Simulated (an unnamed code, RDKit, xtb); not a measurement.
# CH8N2Si: ranking a sample of isomers, part 2 of 2

Which of a sample of isomers of CH8N2Si is the most stable in the gas at 298.15 K, and what are its properties? The sample is small against all isomers, and the most stable one of this formula need not be in it.

xtb, the unnamed code and PySCF; isolated molecules. The steps go on from the part before.

## Step 10: c664a at MP2/def2-TZVPP

Contents of input.yaml:

```yaml
basis:
  gaussian:
    orbitals: def2-TZVPP
crystal:
  periodic: [false, false, false]
  atoms:
    - symbol: C
      position_ang: [0.107913, -0.151537, 2.478610]
    - symbol: N
      position_ang: [0.622786, -1.668659, 0.072614]
    - symbol: "N"
      position_ang: [-1.047137, 0.521580, -0.309554]
    - symbol: Si
      position_ang: [0.309746, -0.047058, 0.605569]
    - symbol: H
      position_ang: [-0.700006, -0.847840, 2.758758]
    - symbol: H
      position_ang: [-0.134011, 0.838239, 2.899724]
    - symbol: H
      position_ang: [1.036218, -0.498020, 2.965288]
    - symbol: H
      position_ang: [1.369460, 0.978318, 0.323691]
    - symbol: H
      position_ang: [0.771302, -1.854219, -0.915000]
    - symbol: H
      position_ang: [1.166724, -2.304568, 0.647515]
    - symbol: H
      position_ang: [-1.162271, 1.510579, -0.503435]
    - symbol: H
      position_ang: [-1.938879, 0.036416, -0.292040]
correlation:
  method: mp2
  frozen_orbitals: {Si: 5, H: 0, "N": 1, C: 1}
```

Run with:

```console
dft run input.yaml --threads 2 --pin off --max-ram 4350MiB --events-out events.jsonl --progress --plain --runs-dir runs
```

Standard output:

```text
Warning: RAYON_NUM_THREADS=2 ignored (pool sized by the plan → 2); use --threads N
Functional definition: HF
  name "HF"
  exchange = exact_x
  correlation = 0
1417 factors; integrals over basis functions are off by at most 1.2e-3 eV
mean field evaluation 1: about -11981.6261 eV, gradient 4.9e1 eV
mean field evaluation 2: about -11981.7858 eV, gradient 4.9e1 eV
mean field evaluation 4: about -11986.8966 eV, gradient 3.7e0 eV
mean field evaluation 8: about -11986.9558 eV, gradient 2.0e-1 eV
mean field -11986.95594401 eV, -440.5125058917 hartree, gradient 9.8e-6 eV, S^2 0.000000; 0 other end points of the search recorded, 0 dependent functions left out
8 core orbitals not correlated: weight in the atoms' cores, before any rotation towards them, 1.000 or more for the frozen orbitals, at most 0.000 for the correlated occupied ones
reference -11986.95594401 eV, -440.5125058917 hartree; 13, 13 occupied and 226, 226 virtual orbitals, 1417 factors
second order -20.11188376 eV of doubles, -0.00000000 eV of singles
Total energy: -12007.06782777 eV, -441.2516039875 hartree
```

Wall time 6.9 s (2 threads of Intel Xeon at 2.70GHz, shared host); peak memory 0.56 GiB.

## Step 11: c604c at CCSD(T)/def2-SVP

Contents of input.yaml:

```yaml
crystal:
  periodic: [false, false, false]
  atoms:
    - {symbol: C, position_ang: [-0.044525, 0.280395, 2.548888]}
    - {symbol: "N", position_ang: [0.816275, -0.330264, 1.552968]}
    - {symbol: N, position_ang: [-0.704756, 0.013139, -0.796386]}
    - {symbol: Si, position_ang: [0.299643, -1.085857, 0.084879]}
    - {symbol: H, position_ang: [-0.993387, 0.579127, 2.076608]}
    - {symbol: H, position_ang: [0.406234, 1.196634, 2.971815]}
    - {symbol: H, position_ang: [-0.291790, -0.388761, 3.397707]}
    - {symbol: H, position_ang: [1.755711, -0.534783, 1.878999]}
    - {symbol: H, position_ang: [-0.567556, -2.302892, 0.211468]}
    - {symbol: H, position_ang: [1.588795, -1.508808, -0.550577]}
    - {symbol: H, position_ang: [-0.367914, 0.916003, -1.115350]}
    - {symbol: H, position_ang: [-1.472320, -0.327037, -1.365736]}
basis:
  gaussian:
    orbitals: def2-SVP
magnetization:
  spin_polarized: false
correlation:
  method: ccsd_t
  frozen_orbitals: {Si: 5, H: 0, "N": 1, C: 1}
```

Run with:

```console
dft run input.yaml --threads 2 --pin off --max-ram 4350MiB --events-out events.jsonl --progress --plain --runs-dir runs
```

Standard output (excerpt; [...] marks lines left out):

```text
Warning: RAYON_NUM_THREADS=2 ignored (pool sized by the plan → 2); use --threads N
[... 2 set-up lines as earlier in the session ...]
[...]
1014 factors; integrals over basis functions are off by at most 1.2e-3 eV
[...]
mean field -11978.37916181 eV, -440.1973149596 hartree, gradient 2.7e-6 eV, S^2 0.000000; 0 other end points of the search recorded, 0 dependent functions left out
8 core orbitals not correlated: weight in the atoms' cores, before any rotation towards them, 1.000 or more for the frozen orbitals, at most 0.000 for the correlated occupied ones
reference -11978.37916181 eV, -440.1973149596 hartree; 13, 13 occupied and 79, 79 virtual orbitals, 1014 factors
second order -16.00095958 eV of doubles, -0.00000000 eV of singles
cycle   1  -16.89781229 eV  change   -9.0e-1 eV  update   8.4e-2
[...]
cycle   9  -17.42304481 eV  change    1.5e-6 eV  update   1.2e-5
perturbative correction -0.44469842 eV, -0.0163423656 hartree
Total energy: -11996.24690504 eV, -440.8539424120 hartree
```

It took 7.2 s on 2 threads of Intel Xeon at 2.70GHz, shared host; peak memory 0.43 GiB.

## Step 12: The ranking

Energies in kcal/mol from c664a; G adds the thermal terms to the CCSD(T)/def2-SVP + MP2/def2-TZVPP - MP2/def2-SVP energy. The columns left of the relaxed level are at the tight-binding geometries.

```
label      SMILES     spin  GFN2-xTB  HF/STO-3G  r2SCAN-D4/def2-SVP  B3LYP/def2-SVP  HF/def2-SVP  MP2/def2-SVP  CCSD(T)/def2-SVP + MP2/def2-TZVPP - MP2/def2-SVP     G  share at equilibrium     T1
c664a  C[SiH](N)N  singlet       0.0        0.0                 0.0             0.0          0.0           0.0                                               0.0   0.0               100.0 %  0.009
c604c   CN[SiH2]N  singlet      -5.4       15.0                17.4            15.2         15.3          16.4                                              19.8  20.0               < 0.1 %  0.010
c947b   NC[SiH2]N  singlet      19.6       27.6                33.9            32.9         35.6          34.8                                              38.1  38.3               < 0.1 %  0.010
```

Lowest found: c664a, `C[SiH](N)N`, a singlet of point group C1. Bond lengths: C1–Si4 1.887 Å, N2–Si4 1.735 Å, N3–Si4 1.733 Å, C1–H5 1.103 Å, C1–H6 1.103 Å, C1–H7 1.104 Å, Si4–H8 1.501 Å, N2–H9 1.016 Å, N2–H10 1.015 Å, N3–H11 1.014 Å, N3–H12 1.015 Å. Some angles: C1–Si4–N2 105.8°, C1–Si4–N3 117.3°, N2–Si4–N3 106.6°, C1–Si4–H8 107.4°, N2–Si4–H8 117.0°, N3–Si4–H8 103.3°, Si4–C1–H5 111.4°, Si4–C1–H6 110.7°, Si4–C1–H7 111.4°, Si4–N2–H9 119.7°.

```xyz
12

C     0.1079   -0.1515    2.4786
N     0.6228   -1.6687    0.0726
N    -1.0471    0.5216   -0.3096
Si    0.3097   -0.0471    0.6056
H    -0.7000   -0.8478    2.7588
H    -0.1340    0.8382    2.8997
H     1.0362   -0.4980    2.9653
H     1.3695    0.9783    0.3237
H     0.7713   -1.8542   -0.9150
H     1.1667   -2.3046    0.6475
H    -1.1623    1.5106   -0.5034
H    -1.9389    0.0364   -0.2920
```

## Step 13: Summary of results

The summary covers parts 1 to 2.

| quantity | value |
| --- | --- |
| lowest structure found | C[SiH](N)N, singlet, C1 |
| next finalist | CN[SiH2]N, singlet, 20.0 kcal/mol higher in G |
| share at equilibrium, among the finalists | 100.0 % |
| funnel | 10 starts, 10 minima at GFN2-xTB, 8 screening runs, 3 relaxed, 3 ranked |
| harmonic wavenumbers, lowest and highest (B3LYP/def2-SVP) | 152 and 3670 cm⁻¹ |
| rotational constants, same geometry | 0.2093, 0.1787, 0.1124 cm⁻¹ |

In words: The search ends on `C[SiH](N)N`. Among the finalists first place is clear (20.0 kcal/mol); structures outside the list aren't covered. HF/STO-3G, r2SCAN-D4/def2-SVP, B3LYP/def2-SVP, HF/def2-SVP and MP2/def2-SVP already put its bonding pattern lowest among the structures in one piece; GFN2-xTB favours the singlet CN[SiH2]N (c604a, not a finalist). 3 minima inside the window were never screened. The search is not exhaustive (a finite list of starts, one conformer a finalist), so a lower isomer can't be ruled out. Only 4 drawn patterns were tried, so whole families of isomers are missing, and the result ranks this sample alone.
